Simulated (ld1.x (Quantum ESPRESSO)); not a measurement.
**Tungsten: generating and testing a PAW potential**

Do these settings give a usable potential? It is generated, then checked for transferability, scattering, ghosts and hardness.

Method: ld1.x (Quantum ESPRESSO) 7.5, PBEsol, scalar-relativistic.

**1. The atom and the settings**

Typed settings, in words:

```json
{
  "element": "tungsten (W, Z = 74)",
  "type": "PAW",
  "frozen core": "[Kr] 4d10",
  "valence charge": "28",
  "reference configuration": "4f14 5s2 5p6 5d4 6s2 6p0",
  "partial waves": "5s (bound): rcut 1.45, rcutus 1.85 bohr; 6s (bound): rcut 1.45, rcutus 1.85 bohr; 5p (bound): rcut 1.65, rcutus 1.75 bohr; 6p (bound, empty): rcut 1.65, rcutus 1.75 bohr; 5d (bound): rcut 1.55, rcutus 1.65 bohr; 5d channel at 1.15 Ry: rcut 1.55, rcutus 1.65 bohr; 4f (bound): rcut 0.85, rcutus 1.00 bohr; 4f channel at 0.05 Ry: rcut 0.85, rcutus 1.00 bohr",
  "local potential": "all-electron potential smoothed inside 0.85 bohr (lloc = -2)",
  "core correction": "Bessel-smoothed model core, default radius (core density twice the valence density)",
  "augmentation charge": "PSQ, radius 0.70 bohr"
}
```

An earlier all-electron run gives the scale for the radii.

All-electron outer shells of the reference configuration (PBEsol, scalar-relativistic, ld1.x):

```tsv
shell	level (eV)	outermost node (bohr)	outermost maximum (bohr)
4p	-423.29	0.24	0.44
4d	-238.27	0.22	0.45
5s	-79.11	0.53	0.96
5p	-43.22	0.57	1.09
4f	-33.24	–	0.43
6s	-5.75	1.28	2.64
5d	-4.51	0.63	1.49
6p	-1.33	1.54	3.70
```

**2. The generation run**

Contents of W.in:

```
 &input
   title='W', zed=74., rel=1, dft='PBESOL', iswitch=3,
   config='[Xe] 4f14 5d4 6s2 6p0',
   nld=4, rlderiv=2.00, eminld=-8.0, emaxld=5.0, deld=0.04
 /
 &inputp
   pseudotype=3, lpaw=.true., tm=.true., lloc=-2, rcloc=0.85,
   nlcc=.true., new_core_ps=.true.,
   which_augfun='PSQ', rmatch_augfun=0.70,
   file_pseudopw='W.UPF', file_wfcaegen='ae.wfc', file_wfcncgen='nc.wfc', file_beta='beta', file_chi='chi', file_wfcusgen='us.wfc'
 /
8
5S  1  0   2.00   0.00  1.45  1.85  0.0
6S  2  0   2.00   0.00  1.45  1.85  0.0
5P  2  1   6.00   0.00  1.65  1.75  0.0
6P  3  1   0.00   0.00  1.65  1.75  0.0
5D  3  2   4.00   0.00  1.55  1.65  0.0
5D  3  2   0.00   1.15  1.55  1.65  0.0
4F  4  3  14.00   0.00  0.85  1.00  0.0
4F  4  3   0.00   0.05  0.85  1.00  0.0
 &test
   configts(1)='4f14 5s2 5p6 5d4 6s2 6p0'
 /
```

Run with:

```sh
$ ld1.x < W.in > W.out
```

The output, W.out (without the banner and most projector matrices):

```text
     Program LD1 v.7.5
     --------------------------- All-electron run ----------------------------

     W
     scalar relativistic calculation

     atomic number is 74.00
     dft =PBESOL   lsd =0 sic =0 latt =0  beta=0.20 tr2=1.0E-14
     Exchange-correlation= PBESOL
                           (   1   4  10   8   0   0   0)
     mesh =1273 r(mesh) =  99.08072 a.u. xmin = -7.00 dx = 0.01250
     1 Ry =  13.60569312 eV, c = 137.03599908

     n l     nl                  e(Ry)          e(Ha)          e(eV)
     1 0     1S 1( 2.00)     -5106.1401     -2553.0700    -69472.5750
     2 0     2S 1( 2.00)      -881.3270      -440.6635    -11991.0646
     2 1     2P 1( 6.00)      -770.7920      -385.3960    -10487.1593
     3 0     3S 1( 2.00)      -202.9587      -101.4793     -2761.3933
     3 1     3P 1( 6.00)      -170.2322       -85.1161     -2316.1277
     4 0     4S 1( 2.00)       -41.8458       -20.9229      -569.3409
     4 1     4P 1( 6.00)       -31.1112       -15.5556      -423.2890
     3 2     3D 1(10.00)      -132.5923       -66.2962     -1804.0105
     5 0     5S 1( 2.00)        -5.8143        -2.9071       -79.1074
     5 1     5P 1( 6.00)        -3.1767        -1.5883       -43.2212
     4 2     4D 1(10.00)       -17.5123        -8.7561      -238.2667
     4 3     4F 1(14.00)        -2.4430        -1.2215       -33.2382
     5 2     5D 1( 4.00)        -0.3316        -0.1658        -4.5117
     6 0     6S 1( 2.00)        -0.4223        -0.2112        -5.7458
     6 1     6P 1( 0.00)        -0.0979        -0.0489        -1.3315

     final scf error:  2.3E-15 reached in  33 iterations

     Etot =  -32275.537659 Ry,  -16137.768830 Ha, -439131.060773 eV

     Ekin =   35567.121355 Ry,   17783.560677 Ha,  483915.338422 eV
     Encl =  -79818.466412 Ry,  -39909.233206 Ha,-1085985.559547 eV
     Eh   =   12611.683664 Ry,    6305.841832 Ha,  171590.697692 eV
     Exc  =    -635.876266 Ry,    -317.938133 Ha,   -8651.537340 eV

     normalization and overlap integrals

     s(1S/1S) =  1.000000  <r> =   0.0183  <r2> =    0.0005  r(max) =   0.0115
     s(2S/2S) =  1.000000  <r> =   0.0776  <r2> =    0.0071  r(max) =   0.0653
     s(2P/2P) =  1.000000  <r> =   0.0694  <r2> =    0.0059  r(max) =   0.0541
     s(3S/3S) =  1.000000  <r> =   0.2011  <r2> =    0.0462  r(max) =   0.1842
     s(3P/3P) =  1.000000  <r> =   0.2014  <r2> =    0.0470  r(max) =   0.1842
     s(4S/4S) =  1.000000  <r> =   0.4496  <r2> =    0.2282  r(max) =   0.4204
     s(4P/4P) =  1.000000  <r> =   0.4781  <r2> =    0.2601  r(max) =   0.4419
     s(3D/3D) =  1.000000  <r> =   0.1824  <r2> =    0.0390  r(max) =   0.1490
     s(5S/5S) =  1.000000  <r> =   1.0667  <r2> =    1.2791  r(max) =   0.9593
     s(5P/5P) =  1.000000  <r> =   1.2493  <r2> =    1.7719  r(max) =   1.0870
     s(4D/4D) =  1.000000  <r> =   0.5115  <r2> =    0.3032  r(max) =   0.4531
     s(4F/4F) =  1.000000  <r> =   0.6078  <r2> =    0.4646  r(max) =   0.4310
     s(5D/5D) =  1.000000  <r> =   2.0716  <r2> =    5.2601  r(max) =   1.4858
     s(6S/6S) =  1.000000  <r> =   3.1621  <r2> =   11.4190  r(max) =   2.6404
     s(6P/6P) =  1.000000  <r> =   4.7859  <r2> =   27.0086  r(max) =   3.7004

     ------------------------ End of All-electron run ------------------------

     --------------------- Generating PAW atomic setup --------------------

      Generating local potential from pseudized AE potential:
      Matching radius rcloc =   0.8500
      Enforcing V''(0)=0 (lloc=-2)

      Local pseudo, rcloc= 0.857 Estimated cut-off energy=    42.87 Ry

      Computing core charge for nlcc:

       r > 0.32 : true rho core
      Core charge pseudized with two Bessel functions
      Integrated core pseudo-charge :  29.36
      Wfc-us  5S rcutus= 1.861  Estimated cut-off energy=    16.34 Ry
      Wfc-us  6S rcutus= 1.861  Estimated cut-off energy=    33.18 Ry
      Wfc-us  5P rcutus= 1.770  Estimated cut-off energy=    26.78 Ry
      Wfc-us  6P rcutus= 1.770  Estimated cut-off energy=    47.21 Ry
      Wfc-us  5D rcutus= 1.642  Estimated cut-off energy=    41.53 Ry
      Wfc-us  5D rcutus= 1.642  Estimated cut-off energy=    45.25 Ry
      Wfc-us  4F rcutus= 0.996  Estimated cut-off energy=   161.60 Ry
      Wfc-us  4F rcutus= 0.996  Estimated cut-off energy=   234.59 Ry

     Required augmentation: PSQ   radius:    0.700000

     Q pseudized with Bessel functions
     Expected ecutrho=    1174.7673 due to l1=  3   l2=  3

     Estimated PAW energy =-1299.588519 Ryd

     The PAW screened D coefficients
    17.90664    12.44506     0.00000     0.00000     0.00000     0.00000
     0.00000     0.00000
    12.44506     7.81966     0.00000     0.00000     0.00000     0.00000
     0.00000     0.00000
     0.00000     0.00000     5.10314     1.94510     0.00000     0.00000
     0.00000     0.00000
     0.00000     0.00000     1.94510     0.64907     0.00000     0.00000
     0.00000     0.00000
     0.00000     0.00000     0.00000     0.00000     0.88809     0.81294
     0.00000     0.00000
     0.00000     0.00000     0.00000     0.00000     0.81294     0.75305
     0.00000     0.00000
     0.00000     0.00000     0.00000     0.00000     0.00000     0.00000
    -5.74031    -3.19905
     0.00000     0.00000     0.00000     0.00000     0.00000     0.00000
    -3.19905    -2.12323

     The PAW descreened D coefficients (US)
     5.42721     0.57638     0.00000     0.00000     0.00000     0.00000
     0.00000     0.00000
     0.57638    -1.04609     0.00000     0.00000     0.00000     0.00000
     0.00000     0.00000
     0.00000     0.00000     3.47209     0.39566     0.00000     0.00000
     0.00000     0.00000
     0.00000     0.00000     0.39566    -0.11054     0.00000     0.00000
     0.00000     0.00000
     0.00000     0.00000     0.00000     0.00000     1.02535     0.95366
     0.00000     0.00000
     0.00000     0.00000     0.00000     0.00000     0.95366     0.89646
     0.00000     0.00000
     0.00000     0.00000     0.00000     0.00000     0.00000     0.00000
    15.82286     8.82737
     0.00000     0.00000     0.00000     0.00000     0.00000     0.00000
     8.82737     4.52623

     ------------------- End of pseudopotential generation -------------------

     [... the all-electron block is printed once more ...]


     Computing logarithmic derivative in   1.99313
     Computing logarithmic derivative in   1.99313
     Computing the partial wave expansion
     R is outside the sphere for l=    0 j= 0.00
     R is outside the sphere for l=    0 j= 0.00
     R is outside the sphere for l=    1 j= 0.00
     R is outside the sphere for l=    1 j= 0.00
     R is outside the sphere for l=    2 j= 0.00
     R is outside the sphere for l=    2 j= 0.00
     R is outside the sphere for l=    3 j= 0.00
     R is outside the sphere for l=    3 j= 0.00

     ---------------------- Testing the pseudopotential ----------------------

     W
     scalar relativistic calculation

     atomic number is 74.00   valence charge is 28.00
     dft = SLA  PW   PSX  PSC   lsd =0 sic =0 latt =0  beta=0.20 tr2=1.0E-14
     mesh =1273 r(mesh) =  99.08072 xmin = -7.00 dx = 0.01250

     n l     nl             e AE (Ry)        e PS (Ry)    De AE-PS (Ry)
     4 3     4F   1(14.00)       -2.44296       -2.44298        0.00001
     1 0     5S   1( 2.00)       -5.81428       -5.81426       -0.00002
     2 1     5P   1( 6.00)       -3.17670       -3.17668       -0.00002
     3 2     5D   1( 4.00)       -0.33160       -0.33159       -0.00001
     2 0     6S   1( 2.00)       -0.42231       -0.42230       -0.00000
     3 1     6P   1( 0.00)       -0.09787       -0.09786       -0.00000

     eps = 3.3E-15  iter = 11

     Etot =  -32275.537659 Ry,  -16137.768830 Ha, -439131.060773 eV
     Etotps = -1299.588680 Ry,    -649.794340 Ha,  -17681.804765 eV

     Ekin =    1282.440609 Ry,     641.220304 Ha,   17448.493368 eV
     Encl =   -2643.360188 Ry,   -1321.680094 Ha,  -35964.747526 eV
     Ehrt =     697.207070 Ry,     348.603535 Ha,    9485.985439 eV
     Ecxc =    -635.876171 Ry,    -317.938085 Ha,   -8651.536046 eV
     (Ecc =    -157.043091 Ry,     -78.521546 Ha,   -2136.680109 eV)

     ---------------------- End of pseudopotential test ----------------------
```

It took 2.8 s on 1 thread of Neoverse-V2, shared host. (Generation and the later configuration tests together.)

Partial waves on a coarse radial grid (AE all-electron, PS pseudo):

```
r (bohr)   4f AE   4f PS
   0.093  0.1417  0.0017
   0.185  0.6291  0.0243
   0.278  1.0674  0.1057
   0.370  1.2738  0.2658
   0.463  1.2952  0.4868
   0.555  1.2139  0.7020
   0.648  1.0876  0.8450
   0.740  0.9517  0.8751
   0.833  0.8194  0.8090
   0.925  0.7003  0.7005
   1.018  0.5942  0.5942
   1.110  0.5032  0.5032
   1.203  0.4244  0.4244
   1.295  0.3582  0.3582
   1.388  0.3016  0.3016
   1.480  0.2543  0.2543
   1.573  0.2141  0.2141
   1.665  0.1807  0.1807
   1.758  0.1523  0.1523
   1.850  0.1287  0.1287
   1.943  0.1087  0.1087
   2.035  0.0920  0.0920
   2.128  0.0779  0.0779
   2.220  0.0661  0.0661
   2.313  0.0560  0.0560
   2.405  0.0476  0.0476
```

[end of part 1 of 2]
